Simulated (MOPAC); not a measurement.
# CH6AlBO (SMILES BO[CH2][AlH2]): a chain of runs

Wanted: a geometry optimisation (singlet CH6AlBO, PM6-D3), then vibrational wavenumbers (singlet CH6AlBO, PM6-D3), then the charge distribution (singlet CH6AlBO, PM6-D3), then the energy (doublet CH6AlBO−, PM6-D3), then a structure relaxation (doublet CH6AlBO−, PM6-D3) of CH6AlBO. 

The calculation is run with MOPAC 23.2.5.

4 further runs of the same task are left out: 1 that didn't finish, 3 set aside as unsound or not needed.

## 1. Starting point

CH6AlBO: 10 atoms, total charge 0, spin state singlet. As SMILES, `BO[CH2][AlH2]`. Geometry: a rough force-field guess. This is one conformer, not always the lowest. The run starts from this shape.

Bond lengths: B1–O2 1.409 Å, O2–C3 1.398 Å, C3–Al4 2.067 Å, B1–H5 1.233 Å, B1–H6 1.212 Å, C3–H7 1.062 Å, C3–H8 1.135 Å, Al4–H9 1.521 Å, Al4–H10 1.612 Å. Some angles: B1–O2–C3 106.7°, O2–C3–Al4 106.7°, O2–B1–H5 120.6°, O2–B1–H6 123.8°, O2–C3–H7 114.5°, O2–C3–H8 110.2°, Al4–C3–H7 107.5°, Al4–C3–H8 102.8°, C3–Al4–H9 119.5°, C3–Al4–H10 116.5°.

## 2. A structure relaxation at PM6-D3 (run 1)

File mol.mop:

```
pm6-d3 ef cycles=300 gnorm=0.1 aux(precision=6) t=10m threads=1
CH6AlBO, PM6-D3
BO[CH2][AlH2]
B -1.114300 1 1.664800 1 -0.202800 1
O -0.041300 1 0.819100 1 -0.549300 1
C -0.135600 1 -0.308200 1 0.271600 1
Al 1.493400 1 -1.502400 1 -0.167900 1
H -2.190700 1 1.591500 1 -0.800500 1
H -1.029400 1 2.568200 1 0.601400 1
H -1.009600 1 -0.892700 1 0.119400 1
H 0.047900 1 -0.020600 1 1.354100 1
H 2.452900 1 -1.083600 1 -1.270900 1
H 1.609800 1 -2.887300 1 0.647900 1
```

Run with:

```bash
$ mopac mol.mop
```

mol.out:

```text
MOPAC v23.2.5
PM6-D3 CALCULATION RESULTS
[...]
 *  GNORM      - EXIT WHEN GRADIENT NORM DROPS BELOW 0.100
[...]
           Empirical Formula: C H6 O B Al  =    10 atoms
      MOLECULAR POINT GROUP   :   Cs
[...]
 CYCLE:     1 TIME:   0.012 TIME LEFT: 10.00M  GRAD.:   120.495 HEAT:  22.93799
[...]
 CYCLE:    77 TIME:   0.004 TIME LEFT:  9.99M  GRAD.:     0.073 HEAT: -4.623473
[...]
     SCF FIELD WAS ACHIEVED
[...]
          FINAL HEAT OF FORMATION =         -4.62347 KCAL/MOL =     -19.34461 KJ/MOL
          COSMO AREA              =        123.95 SQUARE ANGSTROMS
          COSMO VOLUME            =        114.36 CUBIC ANGSTROMS
          GRADIENT NORM           =          0.07342          =       0.02322 PER ATOM
          IONIZATION POTENTIAL    =         10.261845 EV
          HOMO LUMO ENERGIES (EV) =        -10.262  0.641
          NO. OF FILLED LEVELS    =         11
          MOLECULAR WEIGHT        =         71.8493         POINT GROUP:  C1
[...]
              NET ATOMIC CHARGES AND DIPOLE CONTRIBUTIONS
  ATOM NO.   TYPE          CHARGE      No. of ELECS.   s-Pop       p-Pop       d-Pop
    1          B          -0.000630        3.0006     1.11246     1.88817
    2          O          -0.347205        6.3472     1.76239     4.58482
    3          C          -0.296268        4.2963     1.13892     3.15735
    4         Al           0.406015        2.5940     1.07372     1.48890     0.03136
    5          H           0.037535        0.9625     0.96246
    6          H           0.060278        0.9397     0.93972
    7          H           0.139187        0.8608     0.86081
    8          H           0.155446        0.8446     0.84455
    9          H          -0.069511        1.0695     1.06951
   10          H          -0.084849        1.0848     1.08485
 DIPOLE           X         Y         Z       TOTAL
 POINT-CHG.     0.238    -2.181    -0.663     2.292
 HYBRID        -0.222     0.158     0.631     0.688
 SUM            0.016    -2.023    -0.031     2.024
[...]
 * JOB ENDED NORMALLY *
[...]
```

It took 0.4 s on 1 thread of Arm Neoverse N1, shared host.

The path in brief:

```tsv
step	energy from the first frame kept (eV)	largest force (eV/Å)
0	0.0000	3.2568
4	-0.3046	1.2926
8	-0.3845	0.2699
12	-0.4659	0.4815
16	-0.8358	1.4068
20	-1.1055	0.7582
24	-1.1648	0.1724
28	-1.1825	0.0621
32	-1.1858	0.0875
36	-1.1881	0.0334
40	-1.1888	0.0193
44	-1.1895	0.0545
48	-1.1906	0.0416
52	-1.1934	0.0536
56	-1.1944	0.0218
60	-1.1946	0.0177
64	-1.1946	0.0071
68	-1.1948	0.0256
72	-1.1951	0.0103
76	-1.1952	0.0021
```

After the run. Bond lengths: B1–O2 1.359 Å, O2–C3 1.428 Å, C3–Al4 1.962 Å, B1–H5 1.184 Å, B1–H6 1.184 Å, C3–H7 1.100 Å, C3–H8 1.102 Å, Al4–H9 1.563 Å, Al4–H10 1.565 Å. Some angles: B1–O2–C3 120.1°, O2–C3–Al4 102.9°, O2–B1–H5 122.5°, O2–B1–H6 110.9°, O2–C3–H7 113.0°, O2–C3–H8 105.4°, Al4–C3–H7 112.3°, Al4–C3–H8 113.1°, C3–Al4–H9 118.2°, C3–Al4–H10 117.7°.

## 3. Vibrational wavenumbers at PM6-D3 (run 2)

File job.mop:

```
PM6-D3 FORCE CHARGE=0 THERMO(298,598,100) SINGLET PRECISE AUX(PRECISION=6) THREADS=1
CH6AlBO
BO[CH2][AlH2]
B     -0.800218 1     1.491301 1    -0.639721 1
O     -0.060610 1     0.914348 1     0.343987 1
C     -0.199575 1    -0.479525 1     0.621665 1
Al     1.278478 1    -1.278936 1    -0.390609 1
H     -1.584317 1     0.883364 1    -1.285219 1
H     -0.545774 1     2.643420 1    -0.738715 1
H     -1.178418 1    -0.882757 1     0.321382 1
H     -0.077106 1    -0.574009 1     1.713027 1
H      1.803352 1    -0.520597 1    -1.652163 1
H      1.844339 1    -2.649982 1     0.108770 1
```

Run with:

```bash
$ mopac job.mop
```

job.out:

```text
MOPAC v23.2.5
PM6-D3 CALCULATION RESULTS
[...]
           Empirical Formula: C H6 O B Al  =    10 atoms
      MOLECULAR POINT GROUP   :   C1
[...]
 DIPOLE           X         Y         Z       TOTAL
 POINT-CHG.     0.576     1.952     1.055     2.292
 HYBRID         0.269    -0.168    -0.610     0.688
 SUM            0.845     1.784     0.444     2.024
          GRADIENT NORM =   0.10630
[...]
          ZERO POINT ENERGY      43.417 KCAL/MOL
[...]
 FREQUENCY            53.74         B  1 -- O  2         +22.9% (721.4%)      0.1%
[...]
 FREQUENCY            82.50         Al 4 -- H 10         +24.7% (364.3%)      1.4%
[...]
 FREQUENCY          2671.34         C  3 -- H  7         +62.7% ( 81.6%)     99.0%
[...]
 FREQUENCY          2730.77         C  3 -- H  8         +64.3% ( 79.0%)     98.1%
[...]
 FREQUENCY          2845.94         B  1 -- H  5         +54.5% ( 74.0%)     95.5%
[...]
 FREQUENCY          2954.32         B  1 -- H  6         +53.9% ( 75.0%)     98.4%
[...]
   TEMP. (K)   PARTITION FUNCTION   H.O.F.    ENTHALPY  HEAT CAPACITY ENTROPY
                                   KCAL/MOL   CAL/MOLE    CAL/K/MOL  CAL/K/MOL
 298.00  VIB.     0.3469D+02                  2181.8866    14.6923    14.3692
         ROT.     0.7169D+05                   888.2803     2.9808    25.1980
         INT.     0.2487D+07                  3070.1669    17.6731    39.5672
         TRA.     0.5888D+27                  1480.4672     4.9680    38.7303
         TOT.                       -4.623    4550.6341    22.6411    78.2975
 298.00  VIB.     0.3469D+02                  2181.8866    14.6923    14.3692
         ROT.     0.7169D+05                   888.2803     2.9808    25.1980
[...]
           FORCE CONSTANT IN CARTESIAN COORDINATES (Millidynes/A)
    ATOM   CHEMICAL       X               Y               Z
   NUMBER   SYMBOL  FORCE CONSTANT  FORCE CONSTANT  FORCE CONSTANT
      1       B        8.625648        8.157845        1.614876
      2       O        8.064445        4.915447        0.839392
      3       C        6.206371        6.191620        6.331646
      4      Al        4.727540        2.831018        6.147589
      5       H        1.809518        3.337157        0.256562
      6       H        1.129874        4.019886        0.257149
      7       H        1.565443        2.689201        1.121351
      8       H        2.945347        0.773658        1.707364
      9       H        1.561564        0.790009        1.937047
     10       H        2.525554        1.275012        0.470266
[...]
 * JOB ENDED NORMALLY *
[...]
```

Wall time 0.69 s (1 thread of Arm Neoverse N1, shared host).

## 4. The charge distribution at PM6-D3 (run 3)

File run.mop:

```
PM6-D3 PL BONDS VECTORS 1SCF AUX(PRECISION=6) THREADS=1


B -0.800218 1 1.491301 1 -0.639721 1
O -0.060610 1 0.914348 1 0.343987 1
C -0.199575 1 -0.479525 1 0.621665 1
Al 1.278478 1 -1.278936 1 -0.390609 1
H -1.584317 1 0.883364 1 -1.285219 1
H -0.545774 1 2.643420 1 -0.738715 1
H -1.178418 1 -0.882757 1 0.321382 1
H -0.077106 1 -0.574009 1 1.713027 1
H 1.803352 1 -0.520597 1 -1.652163 1
H 1.844339 1 -2.649982 1 0.108770 1
```

Run with:

```bash
$ mopac run.mop
```

run.out:

```text
MOPAC v23.2.5
PM6-D3 CALCULATION RESULTS
[...]
           Empirical Formula: C H6 O B Al  =    10 atoms
      MOLECULAR POINT GROUP   :   C1
[...]
     SCF FIELD WAS ACHIEVED
[...]
          FINAL HEAT OF FORMATION =         -4.62348 KCAL/MOL =     -19.34465 KJ/MOL
          COSMO AREA              =        123.95 SQUARE ANGSTROMS
          COSMO VOLUME            =        114.36 CUBIC ANGSTROMS
          IONIZATION POTENTIAL    =         10.261857 EV
          HOMO LUMO ENERGIES (EV) =        -10.262  0.641
          NO. OF FILLED LEVELS    =         11
          MOLECULAR WEIGHT        =         71.8493         POINT GROUP:  C1
[...]
                             CARTESIAN COORDINATES
   1    B       -0.800218000     1.491301000    -0.639721000
   2    O       -0.060610000     0.914348000     0.343987000
   3    C       -0.199575000    -0.479525000     0.621665000
   4   Al        1.278478000    -1.278936000    -0.390609000
   5    H       -1.584317000     0.883364000    -1.285219000
   6    H       -0.545774000     2.643420000    -0.738715000
   7    H       -1.178418000    -0.882757000     0.321382000
   8    H       -0.077106000    -0.574009000     1.713027000
   9    H        1.803352000    -0.520597000    -1.652163000
  10    H        1.844339000    -2.649982000     0.108770000
           Empirical Formula: C H6 O B Al  =    10 atoms
[...]
              NET ATOMIC CHARGES AND DIPOLE CONTRIBUTIONS
  ATOM NO.   TYPE          CHARGE      No. of ELECS.   s-Pop       p-Pop       d-Pop
    1          B          -0.000663        3.0007     1.11245     1.88821
    2          O          -0.347172        6.3472     1.76240     4.58477
    3          C          -0.296287        4.2963     1.13892     3.15737
    4         Al           0.406017        2.5940     1.07372     1.48890     0.03136
    5          H           0.037535        0.9625     0.96246
    6          H           0.060282        0.9397     0.93972
    7          H           0.139191        0.8608     0.86081
    8          H           0.155451        0.8445     0.84455
    9          H          -0.069508        1.0695     1.06951
   10          H          -0.084845        1.0848     1.08485
 DIPOLE           X         Y         Z       TOTAL
 POINT-CHG.     0.238    -2.182    -0.662     2.292
 HYBRID        -0.222     0.158     0.631     0.688
 SUM            0.016    -2.023    -0.031     2.024
[...]
 * JOB ENDED NORMALLY *
[...]
```

Wall time 0.06 s (1 thread of Arm Neoverse N1, shared host).

Atomic charges (e):

```tsv
atom	program's own
B1	-0.001
O2	-0.347
C3	-0.296
Al4	+0.406
H5	+0.038
H6	+0.060
H7	+0.139
H8	+0.155
H9	-0.070
H10	-0.085
```

## 5. The doublet anion: the energy at PM6-D3 (run 4)

File job.mop:

```
PM6-D3 RHF CHARGE=-1 DOUBLET DISP 1SCF AUX(PRECISION=6) T=10M THREADS=1
CH6AlBO

B     -0.800218 +1     1.491301 +1    -0.639721 +1
O     -0.060610 +1     0.914348 +1     0.343987 +1
C     -0.199575 +1    -0.479525 +1     0.621665 +1
Al     1.278478 +1    -1.278936 +1    -0.390609 +1
H     -1.584317 +1     0.883364 +1    -1.285219 +1
H     -0.545774 +1     2.643420 +1    -0.738715 +1
H     -1.178418 +1    -0.882757 +1     0.321382 +1
H     -0.077106 +1    -0.574009 +1     1.713027 +1
H      1.803352 +1    -0.520597 +1    -1.652163 +1
H      1.844339 +1    -2.649982 +1     0.108770 +1
```

Run with:

```bash
$ mopac job.mop
```

job.out:

```text
MOPAC v23.2.5
PM6-D3 CALCULATION RESULTS
[...]
           Empirical Formula: C H6 O B Al  =    10 atoms
      MOLECULAR POINT GROUP   :   C1
[...]
     SCF FIELD WAS ACHIEVED
[...]
                              SUM =          7.44844 KCAL/MOL = FINAL HEAT OF FORMATION
          TOTAL ENERGY            =       -599.90514 EV
          ELECTRONIC ENERGY       =      -1788.68246 EV
          CORE-CORE REPULSION     =       1188.77732 EV
          COSMO AREA              =        123.95 SQUARE ANGSTROMS
          COSMO VOLUME            =        114.36 CUBIC ANGSTROMS
          IONIZATION POTENTIAL    =         -0.353685 EV          STATE:   1 DOUBLET A
          HOMO (SOMO) LUMO (EV)   =       -5.197 (  3.285)  5.389
          NO. OF FILLED LEVELS    =         11
          AND NO. OF OPEN LEVELS  =          1
          MOLECULAR WEIGHT        =         71.8493         POINT GROUP:  C1
[...]
              NET ATOMIC CHARGES AND DIPOLE CONTRIBUTIONS
  ATOM NO.   TYPE          CHARGE      No. of ELECS.   s-Pop       p-Pop       d-Pop
    1          B          -0.404825        3.4048     1.12692     2.27790
    2          O          -0.338435        6.3384     1.76077     4.57766
    3          C          -0.199302        4.1993     1.12664     3.07266
    4         Al          -0.226783        3.2268     1.03745     2.16681     0.02253
    5          H           0.075148        0.9249     0.92485
    6          H           0.077177        0.9228     0.92282
    7          H           0.095610        0.9044     0.90439
    8          H           0.104825        0.8952     0.89518
    9          H          -0.074574        1.0746     1.07457
   10          H          -0.108841        1.1088     1.10884
 DIPOLE           X         Y         Z       TOTAL
 POINT-CHG.    -0.991    -1.068     0.919     1.723
 HYBRID        -0.021     0.179     0.665     0.689
 SUM           -1.012    -0.889     1.584     2.080
[...]
 * JOB ENDED NORMALLY *
[...]
```

It took 0.06 s on 1 thread of Arm Neoverse N1, shared host.

## 6. The doublet anion: a geometry optimisation at PM6-D3 (run 5)

File ch6albo.mop:

```
GNORM=0.1 DOUBLET CHARGE=-1 CYCLES=200 RHF PM6-D3 AUX(PRECISION=9) THREADS=1
CH6AlBO charge -1

B     -0.800218 1     1.491301 1    -0.639721 1
O     -0.060610 1     0.914348 1     0.343987 1
C     -0.199575 1    -0.479525 1     0.621665 1
Al     1.278478 1    -1.278936 1    -0.390609 1
H     -1.584317 1     0.883364 1    -1.285219 1
H     -0.545774 1     2.643420 1    -0.738715 1
H     -1.178418 1    -0.882757 1     0.321382 1
H     -0.077106 1    -0.574009 1     1.713027 1
H      1.803352 1    -0.520597 1    -1.652163 1
H      1.844339 1    -2.649982 1     0.108770 1
```

Run with:

```bash
$ mopac ch6albo.mop
```

ch6albo.out:

```text
MOPAC v23.2.5
PM6-D3 CALCULATION RESULTS
[...]
 *  GNORM      - EXIT WHEN GRADIENT NORM DROPS BELOW 0.100
[...]
           Empirical Formula: C H6 O B Al  =    10 atoms
      MOLECULAR POINT GROUP   :   C1
[...]
 CYCLE:     1 TIME:   0.047 TIME LEFT:  2.00D  GRAD.:    28.119 HEAT:  7.448443
[...]
 CYCLE:    87 TIME:   0.023 TIME LEFT:  2.00D  GRAD.:     0.040 HEAT: -3.865408
[...]
     SCF FIELD WAS ACHIEVED
[...]
          FINAL HEAT OF FORMATION =         -3.86534 KCAL/MOL =     -16.17258 KJ/MOL
          COSMO AREA              =        124.49 SQUARE ANGSTROMS
          COSMO VOLUME            =        115.76 CUBIC ANGSTROMS
          GRADIENT NORM           =          0.04000          =       0.01265 PER ATOM
          IONIZATION POTENTIAL    =          1.083894 EV          STATE:   1 DOUBLET A
          HOMO (SOMO) LUMO (EV)   =       -4.882 (  2.540)  5.173
          NO. OF FILLED LEVELS    =         11
          AND NO. OF OPEN LEVELS  =          1
          MOLECULAR WEIGHT        =         71.8493         POINT GROUP:  C1
[...]
              NET ATOMIC CHARGES AND DIPOLE CONTRIBUTIONS
  ATOM NO.   TYPE          CHARGE      No. of ELECS.   s-Pop       p-Pop       d-Pop
    1          B          -0.114353        3.1144     1.10832     2.00603
    2          O          -0.345478        6.3455     1.76530     4.58018
    3          C          -0.242789        4.2428     1.15203     3.09076
    4         Al          -0.333600        3.3336     1.17505     2.13747     0.02108
    5          H           0.057209        0.9428     0.94279
    6          H           0.033923        0.9661     0.96608
    7          H           0.088125        0.9119     0.91188
    8          H           0.100733        0.8993     0.89927
    9          H          -0.120747        1.1207     1.12075
   10          H          -0.123023        1.1230     1.12302
 DIPOLE           X         Y         Z       TOTAL
 POINT-CHG.    -2.668     0.883     0.583     2.870
 HYBRID        -0.273     0.710     0.713     1.042
 SUM           -2.941     1.593     1.296     3.587
[...]
 * JOB ENDED NORMALLY *
[...]
```

It took 2.7 s on 1 thread of Arm Neoverse N1, shared host.

Step by step:

```tsv
step	energy from the first frame kept (eV)	largest force (eV/Å)
0	0.0000	0.6993
4	-0.0355	0.3491
8	-0.1133	0.8812
12	-0.3635	0.8144
16	-0.4359	0.1808
20	-0.4452	0.0478
24	-0.4460	0.0210
28	-0.4466	0.0227
32	-0.4478	0.0594
36	-0.4535	0.1069
40	-0.4647	0.1261
44	-0.4691	0.0685
48	-0.4699	0.0287
52	-0.4715	0.0895
56	-0.4780	0.1672
60	-0.4839	0.0693
64	-0.4856	0.0922
68	-0.4867	0.0276
72	-0.4897	0.0864
76	-0.4905	0.0292
80	-0.4906	0.0045
84	-0.4906	0.0151
86	-0.4906	0.0011
```

After the run. Bond lengths: B1–O2 1.343 Å, O2–C3 1.450 Å, C3–Al4 2.030 Å, B1–H5 1.185 Å, B1–H6 1.186 Å, C3–H7 1.091 Å, C3–H8 1.094 Å, Al4–H9 1.587 Å, Al4–H10 1.586 Å. Some angles: B1–O2–C3 120.1°, O2–C3–Al4 108.4°, O2–B1–H5 123.5°, O2–B1–H6 111.7°, O2–C3–H7 110.1°, O2–C3–H8 103.2°, Al4–C3–H7 111.4°, Al4–C3–H8 111.8°, C3–Al4–H9 108.8°, C3–Al4–H10 110.2°.

## 7. Results

```
                                                              quantity          value
                                          run 1, PM6-D3: dipole moment         2.02 D
                                            run 1, PM6-D3: HOMO energy      -10.26 eV
                                            run 1, PM6-D3: LUMO energy        0.64 eV
                                          run 1, PM6-D3: HOMO–LUMO gap       10.90 eV
                                      run 1, PM6-D3: heat of formation  -4.6 kcal/mol
                             run 2, PM6-D3: lowest harmonic wavenumber        54 cm⁻¹
                            run 2, PM6-D3: highest harmonic wavenumber      2954 cm⁻¹
                                      run 2, PM6-D3: zero-point energy   181.7 kJ/mol
                                    doublet anion, run 4: total energy   -22.04611 Eh
                               doublet anion, run 4: dispersion energy   -5.98 kJ/mol
                               doublet anion, run 4: heat of formation   7.4 kcal/mol
                               doublet anion, run 5: heat of formation  -3.9 kcal/mol
                     vertical electron affinity (to the doublet anion)      -0.523 eV
adiabatic electron affinity (to the doublet anion, no zero-point term)      -0.033 eV
```

In words: The anion lies 0.52 eV (12.1 kcal/mol) above the neutral: the electron isn't bound at this level. The adiabatic electron affinity (to the doublet anion, no zero-point term) is −0.03 eV (−3.2 kJ/mol). The optimisation (run 1, PM6-D3) took 76 steps and changed the energy by -1.195 eV. All 24 modes (run 2, PM6-D3) are real, so the shape is a minimum at this level. The optimisation (doublet anion, run 5) took 86 steps and changed the energy by -0.491 eV.
